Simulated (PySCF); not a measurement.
**C₈H₁₆: NMR shifts at several levels of theory**

How much do the NMR shifts of C₈H₁₆ (`C1CCCCCCC1`) depend on the level of theory, and what does each level cost?

Computed with PySCF 2.14.0, with density-fitted response routines of our own, on a single molecule in the gas phase. Atoms count from 0, in the outputs and in this text.

### 1 Starting geometry

24 atoms, charge 0, multiplicity 1; geometry from: GFN2-xTB.

Bonds of the start (Å): C0–C1 1.53, C1–C2 1.54, C2–C3 1.53, C3–C4 1.53, C4–C5 1.53, C5–C6 1.54, C6–C7 1.53, C7–C0 1.53, C0–H8 1.09, C0–H9 1.09, C1–H10 1.09, C1–H11 1.09, C2–H12 1.09, C2–H13 1.09, C3–H14 1.09, C3–H15 1.09, C4–H16 1.09, C4–H17 1.09, C5–H18 1.09, C5–H19 1.09, C6–H20 1.09, C6–H21 1.09, C7–H22 1.09, C7–H23 1.09.

### 2 Optimising the geometry at PBE0-D3(BJ)/def2-SVP

The job: settings as JSON, then the geometry in Å.

```
{"job": {"xc": "PBE0", "basis": "def2-SVP", "d3": "d3bj", "grid": 1, "kind": "geom"}, "charge": 0, "multiplicity": 1}
C      1.792050    -0.765110    -0.145120
C      1.575060     0.697420     0.248540
C      0.619610     1.486310    -0.660260
C     -0.747270     1.804690    -0.050880
C     -1.807240     0.715210    -0.200600
C     -1.539090    -0.579300     0.569740
C     -0.655580    -1.604440    -0.158020
C      0.762470    -1.754780     0.396600
H      2.768940    -1.077170     0.235280
H      1.832390    -0.845570    -1.233930
H      2.550480     1.189280     0.221840
H      1.228140     0.743240     1.281840
H      0.477530     0.953930    -1.601820
H      1.095700     2.438730    -0.905860
H     -0.625110     2.046830     1.007440
H     -1.136560     2.701420    -0.541510
H     -1.942020     0.485520    -1.260170
H     -2.751620     1.134050     0.158740
H     -1.104090    -0.335860     1.540140
H     -2.507020    -1.046540     0.766920
H     -0.601580    -1.361310    -1.220150
H     -1.139160    -2.581470    -0.082900
H      1.119240    -2.758300     0.147500
H      0.734750    -1.686780     1.486650
```

Standard output:

```text
step   0  E = -313.89652215  max force = 0.014960
step   1  E = -313.89886317  max force = 0.004740
step   2  E = -313.89926915  max force = 0.000960
step   3  E = -313.89955659  max force = 0.002065
step   4  E = -313.89973233  max force = 0.002210
step   5  E = -313.89987676  max force = 0.001000
step   6  E = -313.89993704  max force = 0.000282
step   7  E = -313.90001116  max force = 0.000944
step   8  E = -313.90016378  max force = 0.002127
step   9  E = -313.90033020  max force = 0.003343
step  10  E = -313.90049689  max force = 0.003019
step  11  E = -313.90066181  max force = 0.000893
step  12  E = -313.90068053  max force = 0.000144
step  13  E = -313.90068166  max force = 0.000062
optimisation converged
```

Wall time 2.1 min (8 threads of Intel Xeon Platinum 8488C (Sapphire Rapids), shared host).

The steps of the relaxation:

```
step  energy from step 0 (eV)  largest force component (eV/Å)
   0                   0.0000                          0.7693
   1                  -0.0637                          0.2437
   2                  -0.0747                          0.0494
   3                  -0.0826                          0.1062
   4                  -0.0874                          0.1136
   5                  -0.0913                          0.0514
   6                  -0.0929                          0.0145
   7                  -0.0949                          0.0485
   8                  -0.0991                          0.1094
   9                  -0.1036                          0.1719
  10                  -0.1082                          0.1552
  11                  -0.1126                          0.0459
  12                  -0.1132                          0.0074
  13                  -0.1132                          0.0032
```

Close pairs (by a distance rule), those that changed most:

```
  bond  before (Å)  after (Å)  change (Å)
C5–H18       1.091      1.106      +0.015
C2–H12       1.091      1.106      +0.015
C6–H20       1.091      1.106      +0.015
C1–H11       1.091      1.106      +0.015
C3–H14       1.093      1.106      +0.013
C7–H23       1.093      1.106      +0.013
C4–H16       1.093      1.106      +0.013
 C0–H9       1.093      1.106      +0.013
```

The next job starts from the end point, and lists it.

```
                         at the end point                value
  point group (found at 0.08 Å tolerance)                  D4d
rotational constants (GHz, main isotopes)  2.142, 2.138, 1.184
                        dipole moment (D)                 0.00
```

### 3 NMR shieldings: PBE0/pcSseg-1

The job: settings as JSON, then the geometry in Å.

```
{"job": {"kind": "nmr", "xc": "PBE0", "basis": "pcSseg-1", "pop": false}, "charge": 0, "multiplicity": 1}
C      1.702049    -0.741496    -0.283046
C      1.726454     0.737961     0.095919
C      0.686757     1.671813    -0.520763
C     -0.705125     1.738975     0.104553
C     -1.732554     0.672862    -0.271670
C     -1.696269    -0.670437     0.454701
C     -0.716263    -1.739031    -0.026006
C      0.734423    -1.671337     0.446826
H      2.716478    -1.132218    -0.097503
H      1.550223    -0.837567    -1.374218
H      2.714944     1.124726    -0.203240
H      1.699335     0.834694     1.197216
H      0.592702     1.452790    -1.600677
H      1.106492     2.690318    -0.468792
H     -0.610621     1.784063     1.205450
H     -1.136288     2.710951    -0.187928
H     -1.699317     0.500267    -1.363480
H     -2.726501     1.110053    -0.079054
H     -1.548417    -0.497504     1.536967
H     -2.705979    -1.105256     0.367515
H     -0.739452    -1.787221    -1.130613
H     -1.114933    -2.709607     0.313496
H      1.145172    -2.690639     0.354856
H      0.756712    -1.447161     1.529502
```

With the program's defaults for keys left out, this is: GIAO PBE0/pcSseg-1 NMR shielding, non-relativistic, gas phase.

Standard output:

```text
coarse grid: 18608 points
cycle   1  E = -313.9449733975  dE =  6.594e-01  |g| = 4.626e-01  |ddm| = 4.127e+00
cycle   2  E = -313.9187071597  dE =  2.627e-02  |g| = 5.786e-01  |ddm| = 9.931e-01
cycle   3  E = -314.0066634345  dE = -8.796e-02  |g| = 4.489e-02  |ddm| = 5.718e-01
cycle   4  E = -314.0070907920  dE = -4.274e-04  |g| = 9.743e-03  |ddm| = 6.384e-02
cycle   5  E = -314.0071137258  dE = -2.293e-05  |g| = 6.840e-04  |ddm| = 1.442e-02
cycle   6  E = -314.0071138445  dE = -1.187e-07  |g| = 6.737e-05  |ddm| = 8.555e-04
final grid: 175616 points
cycle   7  E = -314.0569719447  dE = -8.848e-05  |g| = 1.079e-02  |ddm| = 3.945e-02
cycle   8  E = -314.0569516640  dE =  2.028e-05  |g| = 1.413e-02  |ddm| = 2.301e-02
cycle   9  E = -314.0570031172  dE = -5.145e-05  |g| = 4.894e-04  |ddm| = 1.302e-02
cycle  10  E = -314.0570031715  dE = -5.433e-08  |g| = 9.382e-05  |ddm| = 7.319e-04
cycle  11  E = -314.0570031737  dE = -2.167e-09  |g| = 1.290e-05  |ddm| = 1.340e-04
cycle  12  E = -314.0570031737  dE = -3.183e-11  |g| = 5.686e-06  |ddm| = 1.287e-05
converged SCF energy = -314.0570031737

GIAO shielding tensors (ppm)
atom      isotropic    diamagn.    paramagn.     s11        s22        s33       span
  0 C      149.386     244.682     -95.297    138.886    152.849    156.422     17.537
  1 C      149.376     244.671     -95.295    138.995    152.760    156.372     17.377
  2 C      149.321     244.670     -95.348    138.968    152.692    156.304     17.336
  3 C      149.376     244.671     -95.295    138.961    152.782    156.384     17.424
  4 C      149.395     244.683     -95.288    138.902    152.847    156.435     17.534
  5 C      149.336     244.687     -95.351    138.861    152.791    156.358     17.497
  6 C      149.309     244.681     -95.372    138.884    152.754    156.289     17.405
  7 C      149.364     244.686     -95.322    138.902    152.802    156.388     17.486
  8 H       29.441      29.236       0.205     23.387     29.082     35.855     12.468
  9 H       30.257      30.237       0.020     27.248     29.070     34.452      7.205
 10 H       29.445      29.227       0.218     23.396     29.076     35.862     12.466
 11 H       30.252      30.223       0.029     27.224     29.063     34.471      7.247
 12 H       30.250      30.222       0.028     27.213     29.066     34.472      7.259
 13 H       29.444      29.222       0.222     23.398     29.073     35.861     12.463
 14 H       30.254      30.228       0.026     27.231     29.067     34.464      7.233
 15 H       29.443      29.228       0.215     23.392     29.078     35.860     12.468
 16 H       30.257      30.234       0.023     27.249     29.066     34.455      7.207
 17 H       29.442      29.236       0.206     23.391     29.078     35.857     12.466
 18 H       30.255      30.232       0.023     27.240     29.066     34.459      7.220
 19 H       29.442      29.233       0.209     23.396     29.073     35.858     12.461
 20 H       30.254      30.226       0.028     27.228     29.065     34.468      7.240
 21 H       29.443      29.228       0.215     23.399     29.070     35.860     12.461
 22 H       29.443      29.234       0.209     23.394     29.075     35.859     12.465
 23 H       30.255      30.232       0.023     27.241     29.066     34.460      7.219
```

Run time: 23 s. Hardware: 8 threads of Intel Xeon Platinum 8488C (Sapphire Rapids), shared host.

The references, computed at this level on geometries of the same kind, shield at (ppm): ¹H TMS 31.27, ¹³C TMS 184.4. Their shielding less the atom's gives the shift. The references are single molecules in the gas phase. Atoms listed in one row are averaged.

```
                            atoms                       environment  σ (ppm)  δ (ppm)  δ scaled to CDCl3
    C0, C1, C2, C3, C4 and 3 more                 sp3 CH2 in a ring    149.4     35.1               33.5
H8, H9, H10, H11, H12 and 11 more  hydrogen on an sp3 CH2 in a ring    29.85     1.42               1.56
```

The scaled column applies a straight-line fit of computed shieldings to shifts measured in CDCl3 (root-mean-square error 0.21 ppm for H, 2.0 ppm for C).

Ring of atoms C0, C1, C2, C3, C4, C5, C6, C7: NICS(0) -1.3, NICS(1) -1.1, NICS(1)zz 4.7 ppm (means of both faces).

### 4 Nuclear shieldings: PBE/pcSseg-1

The job, as its differences from that of step 3:

```diff
@@ -1,2 +1,2 @@
-{"job": {"kind": "nmr", "xc": "PBE0", "basis": "pcSseg-1", "pop": false}, "charge": 0, "multiplicity": 1}
+{"job": {"kind": "nmr", "xc": "PBE", "basis": "pcSseg-1", "pop": false}, "charge": 0, "multiplicity": 1}
 C      1.702049    -0.741496    -0.283046
```

With the program's defaults for keys left out, this is: GIAO PBE/pcSseg-1 NMR shielding, non-relativistic, gas phase.

Standard output:

```text
coarse grid: 18608 points
cycle   1  E = -313.7774850779  dE =  3.965e-01  |g| = 7.183e-01  |ddm| = 4.216e+00
cycle   2  E = -313.5006626909  dE =  2.768e-01  |g| = 1.251e+00  |ddm| = 2.019e+00
cycle   3  E = -313.9245100873  dE = -4.238e-01  |g| = 1.050e-01  |ddm| = 1.401e+00
cycle   4  E = -313.9271067174  dE = -2.597e-03  |g| = 1.104e-02  |ddm| = 1.563e-01
cycle   5  E = -313.9271375076  dE = -3.079e-05  |g| = 2.073e-03  |ddm| = 1.838e-02
cycle   6  E = -313.9271386912  dE = -1.184e-06  |g| = 3.039e-04  |ddm| = 2.818e-03
final grid: 175616 points
cycle   7  E = -313.9958730091  dE = -1.050e-04  |g| = 1.853e-02  |ddm| = 5.685e-02
cycle   8  E = -313.9956841028  dE =  1.889e-04  |g| = 3.269e-02  |ddm| = 4.858e-02
cycle   9  E = -313.9959641793  dE = -2.801e-04  |g| = 1.179e-03  |ddm| = 3.174e-02
cycle  10  E = -313.9959645201  dE = -3.408e-07  |g| = 8.927e-05  |ddm| = 1.745e-03
cycle  11  E = -313.9959645220  dE = -1.914e-09  |g| = 3.465e-05  |ddm| = 1.512e-04
cycle  12  E = -313.9959645222  dE = -2.275e-10  |g| = 1.603e-05  |ddm| = 3.699e-05
converged SCF energy = -313.9959645222

GIAO shielding tensors (ppm)
atom      isotropic    diamagn.    paramagn.     s11        s22        s33       span
  0 C      142.696     245.324    -102.628    131.153    146.221    150.713     19.559
  1 C      142.685     245.315    -102.630    131.268    146.127    150.661     19.394
  2 C      142.628     245.314    -102.686    131.238    146.055    150.592     19.354
  3 C      142.685     245.313    -102.628    131.230    146.150    150.674     19.445
  4 C      142.705     245.325    -102.620    131.171    146.217    150.727     19.556
  5 C      142.645     245.329    -102.684    131.131    146.157    150.648     19.517
  6 C      142.616     245.322    -102.706    131.152    146.119    150.576     19.424
  7 C      142.673     245.328    -102.654    131.172    146.169    150.679     19.507
  8 H       29.236      28.978       0.258     23.409     29.108     35.190     11.781
  9 H       30.101      30.661      -0.560     27.193     29.099     34.012      6.820
 10 H       29.239      28.969       0.271     23.418     29.102     35.198     11.780
 11 H       30.097      30.646      -0.549     27.169     29.091     34.030      6.862
 12 H       30.094      30.644      -0.549     27.157     29.094     34.032      6.875
 13 H       29.239      28.964       0.275     23.420     29.099     35.197     11.777
 14 H       30.098      30.651      -0.553     27.175     29.096     34.024      6.848
 15 H       29.238      28.970       0.268     23.414     29.104     35.195     11.781
 16 H       30.101      30.659      -0.557     27.194     29.095     34.015      6.821
 17 H       29.237      28.978       0.260     23.413     29.105     35.193     11.780
 18 H       30.099      30.655      -0.556     27.184     29.094     34.019      6.835
 19 H       29.237      28.974       0.263     23.418     29.099     35.193     11.775
 20 H       30.098      30.648      -0.550     27.172     29.094     34.028      6.855
 21 H       29.238      28.970       0.268     23.422     29.096     35.196     11.774
 22 H       29.238      28.976       0.262     23.417     29.102     35.195     11.778
 23 H       30.100      30.656      -0.556     27.186     29.095     34.020      6.834
```

It took 19 s on 8 threads of Intel Xeon Platinum 8488C (Sapphire Rapids), shared host.

In short: δ C0 37.4, H8 1.53 ppm (means over like atoms).

(Continued in part 2 of 2.)
